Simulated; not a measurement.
# Cs2C: what a guessed cell relaxes into, part 2 of 3

Where does this trial cell of Cs2C go when cell and atoms are let free?

DFT PBE, scalar-relativistic, plane waves, PAW. Earlier steps stand in the parts before.

## (4) Rough relaxation on the coarse mesh

The input, input.yaml:

```yaml
crystal:
  lattice:
    - [4.1220339, 0.0, 0.0]
    - [-2.06101695, 3.56978607, 0.0]
    - [0.0, 0.0, 18.0]
  atoms:
    - { symbol: Cs, position: [0.33333333, 0.66666667, 0.413371] }
    - { symbol: Cs, position: [0.66666667, 0.33333333, 0.586629] }
    - { symbol: C, position: [0.0, 0.0, 0.5], spin: 1.0 }
  periodic: [true, true, false]
basis:
  ecutwfc: 420
kpoints:
  mp_grid: { grid: [6, 6, 1] }
hamiltonian:
  xc: pbe
scf:
  occupations: { method: gaussian, width: 0.1 }
  lower_state_search: "off"
output:
  forces: true
  stress: true
  eigenvalues: true
  populations: true
magnetization:
  spin_polarized: true
relax:
  adjacent_minimum: "off"
  f_tol: 0.04
  max_steps: 70
  cell: { stress_2d_tol: 0.16 }
```

On the command line:

```bash
$ dft run input.yaml --threads 1 --pin off --max-ram 2048MiB --backend cpu --events-out ev --progress --plain --runs-dir out
```

Standard output:

```text
Warning: crystal.periodic: the lattice vector that does not repeat stood 0.000° off the slab's normal, 18.000 Å along it as the deck builds it. The run solves the slab on a vector along the normal, 30.037 Å long, with every atom where it was (on the deck's vector they left 14.88 Å outside them, and the widest stretch free of ions among them is 1.56 Å). A fractional position that the run reports is one of the run's cell, which starts as this one, and not of the deck's: it goes into a deck with that cell's vectors. The slab on that cell runs as it stands in a deck that lists each atom with its symbol and moment, types crystal.periodic and leaves out crystal.checkpoint, crystal.saddle_side, crystal.structure_sha256, crystal.space_group, crystal.setting, crystal.reduce_to_primitive, crystal.supercell, crystal.defects and each atom's wyckoff. Where those keys changed the vectors of the plane, lay the indices of each lattice_plane and lattice_line anew on these rows. Along the normal they count this vector already. An outside_sphere can name other atoms there (type this run's as sites). In the order of the run's atom list the slab is: crystal.lattice: [[4.1220339, 0.0, 0.0], [-2.06101695, 3.56978607, 0.0], [0.0, -0.0, 30.037288]]; position: [0.33333333, 0.66666667, 0.2477147071333471]; position: [0.6666666699999999, 0.33333333, 0.3515404586459337]; position: [0.0, 0.0, 0.2996275828896404];
Warning: RAYON_NUM_THREADS=1 ignored (pool sized by the plan → 1); use --threads N
crystal.periodic: the lattice vector that does not repeat stood 0.000° off the slab's normal, 18.000 Å along it as the deck builds it. The run solves the slab on a vector along the normal, 30.037 Å long, with every atom where it was (on the deck's vector they left 14.88 Å outside them, and the widest stretch free of ions among them is 1.56 Å). A fractional position that the run reports is one of the run's cell, which starts as this one, and not of the deck's: it goes into a deck with that cell's vectors. The slab on that cell runs as it stands in a deck that lists each atom with its symbol and moment, types crystal.periodic and leaves out crystal.checkpoint, crystal.saddle_side, crystal.structure_sha256, crystal.space_group, crystal.setting, crystal.reduce_to_primitive, crystal.supercell, crystal.defects and each atom's wyckoff. Where those keys changed the vectors of the plane, lay the indices of each lattice_plane and lattice_line anew on these rows. Along the normal they count this vector already. An outside_sphere can name other atoms there (type this run's as sites). In the order of the run's atom list the slab is: crystal.lattice: [[4.1220339, 0.0, 0.0], [-2.06101695, 3.56978607, 0.0], [0.0, -0.0, 30.037288]]; position: [0.33333333, 0.66666667, 0.2477147071333471]; position: [0.6666666699999999, 0.33333333, 0.3515404586459337]; position: [0.0, 0.0, 0.2996275828896404];
Engine: dft, aarch64-unknown-linux-gnu
Pseudopotentials: kind: paw
Pseudopotential: Cs, paw, valence charge 9, recommended cutoff 420 eV (normal), Cs.paw
Pseudopotential: C, paw, valence charge 4, recommended cutoff 420 eV (normal), C.paw
Functional definition: PBE
  parameter kappa = 0.804
  parameter beta = 0.06672455060314922
  exchange = pbe_x(kappa = kappa, mu = beta*pi^2/3)
  correlation = pbe_c(beta = beta)
Crystal: 3 atoms, lattice volume = 441.992 Å³
Basis set: ecut = 420 eV, 8561 PW (Γ), exchange–correlation on 60×60×432 points (8 copies of the dense FFT grid, shifted against one another)
Bands: 16, of which v1, the nominal top of the filled ones, is band 11 counted from 1 (10 counted from 0)
Symmetry: 12 space group operations
Space group: P-3m1 (ITA 164), of the structure as read, at distance tolerance 7.6e-5 Å
Magnetic group: BNS 164.85 (UNI 1315), of the structure as read, at distance tolerance 7.6e-5 Å
k-points: 7 of 36
Non-local potential: Cs, projectors of the file, l = 0: 3, l = 1: 2, l = 2: 2, l = 3: 2
Non-local potential: C, projectors of the file, l = 0: 2, l = 1: 2, l = 2: 1
PAW form: soft (Blöchl's): semilocal exchange-correlation on the pseudo side does not see the compensation charge
PAW one-centre angular grid: Cs, 194 points (default); XC on 64 Gauss nodes
PAW one-centre angular grid: C, 110 points (default); XC on 64 Gauss nodes
Initial density: superposition of atomic densities (neutral atoms: chi_scale 0, normalization atom)
Starting moments: Σ|m| = 1 μB on 1 of 3 sites
Initial wavefunctions: pseudopotential atomic-orbital guess
Functional: x = pbe(κ = 0.804, μ = 0.2195149727645171), c = pbe(β = 0.06672455060314922)
SCF iter   1: F=—  HF=-11591.521106 eV  |F-HF|=—  |Δ(HF+E_count)|=         —  Δρ=2.53e-2 (↑2.53e-2 ↓9.76e-3)  dr2=1.59e1  dr2_m=3.04e-1  M=2.000 μB ∫|m|=2.002 μB  β_m=1.00  ethr=3.10e-3  ⟨swp⟩=15.1  Hψ=2392  notcnv=0
preconditioner: auto → none  [insulator: Δε(μ)=0.162 eV  Ē_g=10.033 eV  σ=0.100 eV  W_gap=0.74  n_scr=14 (ndim 8)  ℏωp=7.5 eV  f_vac=0.673  D(μ)=2.63/eV (n_scr^D=8)  ε∞_Penn≈1.6]
SCF iter   2: F=—  HF=-11587.570582 eV  |F-HF|=—  |Δ(HF+E_count)|=    3.95e0  Δρ=6.21e-3 (↑5.99e-3 ↓6.21e-3)  dr2=8.88e-1  dr2_m=2.21e-2  M=2.030 μB ∫|m|=2.146 μB  β_m=1.00  ethr=3.10e-3  ⟨swp⟩=4.9  Hψ=725  notcnv=0  defer=1
preconditioner: auto → LDOS  [metal: Δε(μ)=0.046 eV  Ē_g=9.124 eV  σ=0.100 eV  W_gap=0.25  n_scr=14 (ndim 8)  ℏωp=7.5 eV  f_vac=0.692  D(μ)=3.10/eV (n_scr^D=10)]
spin=Collinear: LDOS preconditioning applied to the charge; magnetization (m = ρ↑ − ρ↓) channel mixes plain (no charge-response kernel on spin).
SCF iter   3: F=—  HF=-11587.504079 eV  |F-HF|=—  |Δ(HF+E_count)|=   6.65e-2  Δρ=3.01e-3 (↑3.01e-3 ↓2.64e-3)  dr2=3.21e-1  dr2_m=3.37e-3  M=2.000 μB ∫|m|=2.100 μB  β_m=1.00  ethr=3.10e-3  ⟨swp⟩=3.5  Hψ=515  notcnv=0  defer=4
SCF iter   4: F=—  HF=-11587.528046 eV  |F-HF|=—  |Δ(HF+E_count)|=   2.40e-2  Δρ=3.56e-3 (↑3.39e-3 ↓3.56e-3)  dr2=6.13e-1  dr2_m=2.28e-3  M=2.058 μB ∫|m|=2.292 μB  β_m=0.30  ethr=1.46e-3  ⟨swp⟩=4.6  Hψ=549  notcnv=0  defer=2
Mixer restart at iter 4: flushing history
spin-set hold released at iteration 4 (site moments contracting): the magnetisation degrees of freedom join the quasi-Newton model from the next iteration; the mixer history was flushed
SCF iter   5: F=—  HF=-11587.500517 eV  |F-HF|=—  |Δ(HF+E_count)|=   2.75e-2  Δρ=2.74e-3 (↑2.40e-3 ↓2.74e-3)  dr2=3.52e-1  dr2_m=1.01e-3  M=2.048 μB ∫|m|=2.273 μB  β_m=0.65  ethr=1.46e-3  ⟨swp⟩=1.5  Hψ=277  notcnv=0  defer=1
SCF iter   6: F=—  HF=-11587.466566 eV  |F-HF|=—  |Δ(HF+E_count)|=   3.40e-2  Δρ=4.81e-4 (↑4.81e-4 ↓3.02e-4)  dr2=2.77e-3  dr2_m=2.18e-4  M=2.002 μB ∫|m|=2.184 μB  β_m=0.81  ethr=1.46e-3  ⟨swp⟩=2.7  Hψ=337  notcnv=0  defer=2
SCF iter   7: F=—  HF=-11587.467600 eV  |F-HF|=—  |Δ(HF+E_count)|=   1.03e-3  Δρ=1.41e-4 (↑1.02e-4 ↓1.41e-4)  dr2=1.08e-3  dr2_m=6.63e-6  M=2.002 μB ∫|m|=2.175 μB  β_m=0.91  ethr=1.26e-5  ⟨swp⟩=3.5  Hψ=583  notcnv=0  defer=2
SCF iter   8: F=—  HF=-11587.467649 eV  |F-HF|=—  |Δ(HF+E_count)|=   4.81e-5  Δρ=7.38e-5 (↑5.38e-5 ↓7.38e-5)  dr2=1.78e-4  dr2_m=6.49e-6  M=2.003 μB ∫|m|=2.177 μB  β_m=0.95  ethr=4.93e-6  ⟨swp⟩=2.5  Hψ=389  notcnv=0  defer=2
SCF iter   9: F=—  HF=-11587.467675 eV  |F-HF|=—  |Δ(HF+E_count)|=   2.68e-5  Δρ=2.78e-5 (↑2.78e-5 ↓1.93e-5)  dr2=2.39e-5  dr2_m=4.76e-7  M=2.002 μB ∫|m|=2.178 μB  β_m=0.92  ethr=8.10e-7  ⟨swp⟩=3.1  Hψ=468  notcnv=0  defer=2
SCF iter  10: F=—  HF=-11587.467733 eV  |F-HF|=—  |Δ(HF+E_count)|=   5.75e-5  Δρ=1.04e-5 (↑4.33e-6 ↓1.04e-5)  dr2=1.24e-6  dr2_m=1.28e-7  M=2.003 μB ∫|m|=2.179 μB  β_m=0.96  ethr=1.09e-7  ⟨swp⟩=2.6  Hψ=375  notcnv=0  defer=2
SCF iter  11: F=—  HF=-11587.467733 eV  |F-HF|=—  |Δ(HF+E_count)|=   7.13e-7  Δρ=3.52e-6 (↑1.62e-6 ↓3.52e-6)  dr2=1.53e-7  dr2_m=1.57e-8  M=2.002 μB ∫|m|=2.179 μB  β_m=0.98  ethr=5.62e-9  ⟨swp⟩=3.0  Hψ=407  notcnv=0  defer=2
iter 12 did not close the SCF: its close was put off until two iterations running show no level that it waits for move by more than its bar (scf_convergence_deferred on its scf_iter line)
SCF iter  12: F=-11587.467734 eV  HF=-11587.467734 eV  |F-HF|=1.30e-8  |Δ(HF+E_count)|=   1.14e-7  Δρ=5.76e-7 (↑4.85e-7 ↓5.76e-7)  dr2=3.45e-9  dr2_m=6.06e-10  M=2.002 μB ∫|m|=2.179 μB  β_m=0.99  ethr=4.55e-10  ⟨swp⟩=13.1  Hψ=1853  notcnv=0
iter 13 did not close the SCF: its close was put off until two iterations running show no level that it waits for move by more than its bar (scf_convergence_deferred on its scf_iter line)
SCF iter  13: F=-11587.467734 eV  HF=-11587.467734 eV  |F-HF|=1.05e-9  |Δ(HF+E_count)|=   1.43e-8  Δρ=1.53e-7 (↑1.11e-7 ↓1.53e-7)  dr2=2.11e-10  dr2_m=4.56e-11  M=2.002 μB ∫|m|=2.179 μB  β_m=1.00  ethr=1.57e-11  ⟨swp⟩=2.4  Hψ=738  notcnv=0
SCF iter  14: F=-11587.467734 eV  HF=-11587.467734 eV  |F-HF|=3.27e-11  |Δ(HF+E_count)|=   1.11e-9  Δρ=6.67e-8 (↑2.66e-8 ↓6.67e-8)  dr2=1.43e-10  dr2_m=4.83e-12  M=2.002 μB ∫|m|=2.179 μB  ethr=1.00e-12  ⟨swp⟩=1.2  Hψ=742  notcnv=0
SCF 1 converged in 14 iterations: F = -11587.467734 eV  dr2 = 1.43e-10
relax step   1: F+E_penalty+E_count = -11587.46773359 eV  Δ(F+E_penalty+E_count) = +0.000e0 eV  max|allowed force component| = 1.005e0 eV/Å  Δτ_max = 0.0000 Å  P = +5.136 N/m  Ω = 441.992 Å³  fix = [c, alpha, beta]  reactions: c +0.000 N/m  (14 SCF iters, dr2 threshold 1.00e-7 eV, accepted)
[... from here on, the SCF cycles and remarks between the steps are left out ...]
relax step   2: F+E_penalty+E_count = -11587.82794593 eV  Δ(F+E_penalty+E_count) = -3.602e-1 eV  max|allowed force component| = 3.189e-1 eV/Å  Δτ_max = 0.1950 Å  P = +2.972 N/m  Ω = 454.668 Å³  energy of the carried Pulay correction = -8.346e-4 eV  fix = [c, alpha, beta]  reactions: c +0.000 N/m  (10 SCF iters, dr2 threshold 3.00e-7 eV, accepted)
relax step   3: F+E_penalty+E_count = -11588.00264120 eV  Δ(F+E_penalty+E_count) = -1.747e-1 eV  max|allowed force component| = 3.513e-2 eV/Å  Δτ_max = 0.0412 Å  P = +1.662 N/m  Ω = 489.066 Å³  energy of the carried Pulay correction = -2.985e-3 eV  fix = [c, alpha, beta]  reactions: c +0.000 N/m  (9 SCF iters, dr2 threshold 3.00e-7 eV, accepted)
relax step   4: F+E_penalty+E_count = -11588.10981323 eV  Δ(F+E_penalty+E_count) = -1.072e-1 eV  max|allowed force component| = 8.489e-2 eV/Å  Δτ_max = 0.1070 Å  P = +0.857 N/m  Ω = 536.664 Å³  energy of the carried Pulay correction = -5.714e-3 eV  fix = [c, alpha, beta]  reactions: c +0.000 N/m  (9 SCF iters, dr2 threshold 3.00e-7 eV, accepted)
relax step   5: F+E_penalty+E_count = -11588.14383192 eV  Δ(F+E_penalty+E_count) = -3.402e-2 eV  max|allowed force component| = 2.067e-2 eV/Å  Δτ_max = 0.0204 Å  P = -0.085 N/m  Ω = 586.473 Å³  energy of the carried Pulay correction = -8.303e-3 eV  fix = [c, alpha, beta]  reactions: c -0.000 N/m  (10 SCF iters, dr2 threshold 3.00e-7 eV, accepted)
relax step   6: F+E_penalty+E_count = -11588.18562646 eV  Δ(F+E_penalty+E_count) = -4.179e-2 eV  max|allowed force component| = 1.985e-2 eV/Å  Δτ_max = 0.0000 Å  P = +0.192 N/m  Ω = 586.473 Å³  fix = [c, alpha, beta]  reactions: c +0.000 N/m  stress off target by 1.92e-1 N/m on what of the cell is left free  SCF on the basis re-selected at this cell (its energy is not comparable with the rows above)  (9 SCF iters)
relax step   7: F+E_penalty+E_count = -11588.18917965 eV  Δ(F+E_penalty+E_count) = -3.553e-3 eV  max|allowed force component| = 1.272e-2 eV/Å  Δτ_max = 0.0250 Å  P = +0.049 N/m  Ω = 600.617 Å³  energy of the carried Pulay correction = -7.795e-4 eV  fix = [c, alpha, beta]  reactions: c +0.000 N/m  (7 SCF iters, dr2 threshold 5.37e-8 eV, accepted)
relax step   8: F+E_penalty+E_count = -11588.18999723 eV  Δ(F+E_penalty+E_count) = -8.176e-4 eV  max|allowed force component| = 1.280e-2 eV/Å  Δτ_max = 0.0000 Å  P = +0.050 N/m  Ω = 600.617 Å³  fix = [c, alpha, beta]  reactions: c +0.000 N/m  stress off target by 5.04e-2 N/m on what of the cell is left free  SCF on the basis re-selected at this cell (its energy is not comparable with the rows above)  (6 SCF iters)
basis re-selected at this cell: Δ(F+E_penalty+E_count) = -8.176e-4 eV, ΔP = +0.001 N/m vs the last step (what re-selecting the basis moved, of the pressure what is left beyond the Pulay correction that the steps carried, after the strain that the cell walked since its last selection, with what the two solves' SCF thresholds leave and, on support functions, any second-order correction that the steps lacked; it is no measure of the basis error at this ecutwfc). The dense FFT grid was sized anew with the basis: this SCF ran on 36×36×216 points, the steps before it on 32×32×216, so part of this shift can come from that change (see relax.cell in the input reference). This SCF's stress stands 5.04e-2 N/m from its target on what of the cell is left free (relax.cell.stress_2d_tol is 1.60e-1 N/m) and its largest allowed force component is 1.28e-2 eV/Å (relax.f_tol is 4.00e-2 eV/Å): within both
SCF converged after 6 iterations
Magnetization: 2.0303 μB (12.0151 up, 9.9849 down)
Absolute magnetization: 2.4685 μB (∫|ρ↑−ρ↓|, with the PAW one-centre terms)
Spin contamination: 0.1987 ħ² per cell (⟨S²⟩ above its minimum at these occupations)
Per-site moments (μB) at R_I (Å): [(0.05087662103796147, 1.3300256841342526), (0.050876621037961194, 1.3300256841342522), (1.818887299293161, 1.3300256841342522)]
Free energy (F): -11588.189997 eV
Harris-Foulkes:  -11588.189997 eV  (|F-HF|=1.46e-10)
Internal energy: -11588.173117 eV  (E = F + TS)
E sigma→0 (E₀):  -11588.181557 eV
Entropy (-TS):   -0.016880 eV (-5.627 meV/atom)
Fermi energy:    -1.882345 eV
--- Per-component energies (eV) ---
  E_band       = -270.441272
  E_kinetic    = 364.594891
  E_local      = -13078.824624  (includes V_loc(G=0)·N_el)
  E_nonlocal   = 88.620095
  E_hartree    = 6355.300791
  E_xc         = -393.934618
  E_vxc        = -308.745727  (∫ρ·V_xc dr)
  E_paw        = -10231.461884  (= ΣΔE_a)
  E_vpaw       = -46.686880  (= ΣTr[D̂ρ^β])
  E_aug_tail   = 0.000001  (compensation charges beyond the density's cutoff)
  E_ewald      = 5307.532232
  E_smearing   = -0.016880  (= −TS)
  E_closure    = -0.000000  (closes the sum)
  Σ components = -11588.189997   (vs F -11588.189997, Δ=0.00e0)
--- Forces (eV/Å), atoms counted from 1 ---
  atom   1  Cs    -0.00000000     0.00000000     0.01279935
  atom   2  Cs    -0.00000000    -0.00000000    -0.01279935
  atom   3  C      0.00000000     0.00000000     0.00000000
  max |Σ_I F_I| component: 1.73e-18 eV/Å
--- 2D stress c σ (N/m, compression-positive) ---
        0.050364      -0.000000      -0.000000
        0.000000       0.050364      -0.000000
       -0.000000      -0.000000       0.000000
  P = ½ c Tr σ = 0.0504 N/m
--- Band table (eV; the first three rows and the last of 14) ---
  k-point 0 ↑: bands = ["-24.8264", "-24.7581", "-12.5184", "-11.5070", "-11.5042", "-11.5042", "-11.4283", "-11.4283", "-10.5908", "-3.7253", "-3.2964", "-3.2964", "-1.8903", "-1.4233 (-1.4240°)", "-0.1525", "0.2130"]
  k-point 1 ↑: bands = ["-24.8156", "-24.7556", "-12.5167", "-11.6814", "-11.5531", "-11.5447", "-11.4697", "-11.4277", "-10.4917", "-3.5551", "-3.3603", "-3.2445", "-1.5099 (-1.5102°)", "-1.2786 (-1.2791°)", "0.1601", "0.3038"]
  k-point 2 ↑: bands = ["-24.7918", "-24.7530", "-12.5627", "-11.9012", "-11.6313", "-11.6297", "-11.5027", "-11.4444", "-10.4186", "-3.5160", "-3.1557", "-3.0928", "-0.8528 (-0.8530°)", "-0.7128 (-0.7131°)", "0.0645", "0.7190"]
  k-point 6 ↓: bands = ["-24.7311", "-24.7311", "-12.0178", "-11.8553", "-11.8553", "-11.5966", "-11.4960", "-11.4960", "-8.4476", "-1.4699", "-1.4699", "-1.2400", "0.0401", "0.0401", "0.0759", "0.5314"]
  ° read free of the cell's end (the report's vacuum.weakly_bound_levels)
--- Relaxed structure (6 steps of the walk, 6 accepted, 2 SCFs on fresh bases) ---
  F+E_penalty+E_count = -11588.18999723 eV   max|allowed force component| = 1.280e-2 eV/Å   (the final SCF, on the basis selected at the relaxed cell)
  cell:  # Å, volume = 600.6171 Å³
    - [4.8051080742234795, 3.4739692274784414e-35, 1.2407603435265725e-79]
    - [-2.4025540371117398, 4.161345660207255, -9.303414042701138e-81]
    - [9.041428745012348e-79, 4.4372531861557007e-79, 30.037288]
  atoms:
    - { symbol: Cs, position: [0.3333333333333333, 0.6666666666666667, 0.24492548690446492] }
    - { symbol: Cs, position: [0.6666666666666667, 0.33333333333333337, 0.3543296788748158] }
    - { symbol: C, position: [1.3892477714812652e-34, -9.59126230052344e-35, 0.29962758288964036] }
--- Löwdin populations: 3 sites ---
  site symbol       q [e]    m [muB]
     0     Cs      8.3422    -0.1104
     1     Cs      8.3422    -0.1104
     2      C      5.0394     2.2194
  spilling = 0.012556 (of n_electrons = 22.000000)
```

It took 85 s on 1 thread of Arm Neoverse V2, shared host; peak memory 0.82 GiB.

Relaxation path:

| step | energy from step 1 (eV/cell) | largest force component (eV/Å) | area (Å²) |
| --- | --- | --- | --- |
| 1 | 0.0000 | 1.0048 | 14.715 |
| 2 | -0.3602 | 0.3189 | 15.137 |
| 3 | -0.5349 | 0.0351 | 16.282 |
| 4 | -0.6421 | 0.0849 | 17.867 |
| 5 | -0.6761 | 0.0207 | 19.525 |
| 6 | -0.7179 | 0.0199 | 19.525 |
| 7 | -0.7214 | 0.0127 | 19.996 |
| 8 | -0.7223 | 0.0128 | 19.996 |

Step 1 is the start. The plane-wave basis is chosen anew at steps 6, 8, where the geometry repeats and the energy can jump. The program itself set the box along c to 30.0 Å, to cut off the images.

|  | before | after |
| --- | --- | --- |
| a (Å) | 4.122 | 4.805 |
| b (Å) | 4.122 | 4.805 |
| γ (°) | 120.0 | 120.0 |
| area (Å²/atom) | 4.90 | 6.67 |
| thickness between outermost nuclei (Å) | 3.12 | 3.29 |
| shortest distance (Å) | 2.845 | 3.224 |
| layer group | p-3m1 (No. 72) | p-3m1 (No. 72) |

By site:

| atom | moment in the atom's sphere (μB) | Löwdin electrons |
| --- | --- | --- |
| Cs1 | 0.05 | 8.34 |
| Cs2 | 0.05 | 8.34 |
| C3 | 1.82 | 5.04 |

The Löwdin counts miss 0.28 of the 22 electrons, which the atomic orbitals do not span, so they are no charges.

(Part 2 of 3 ends here.)
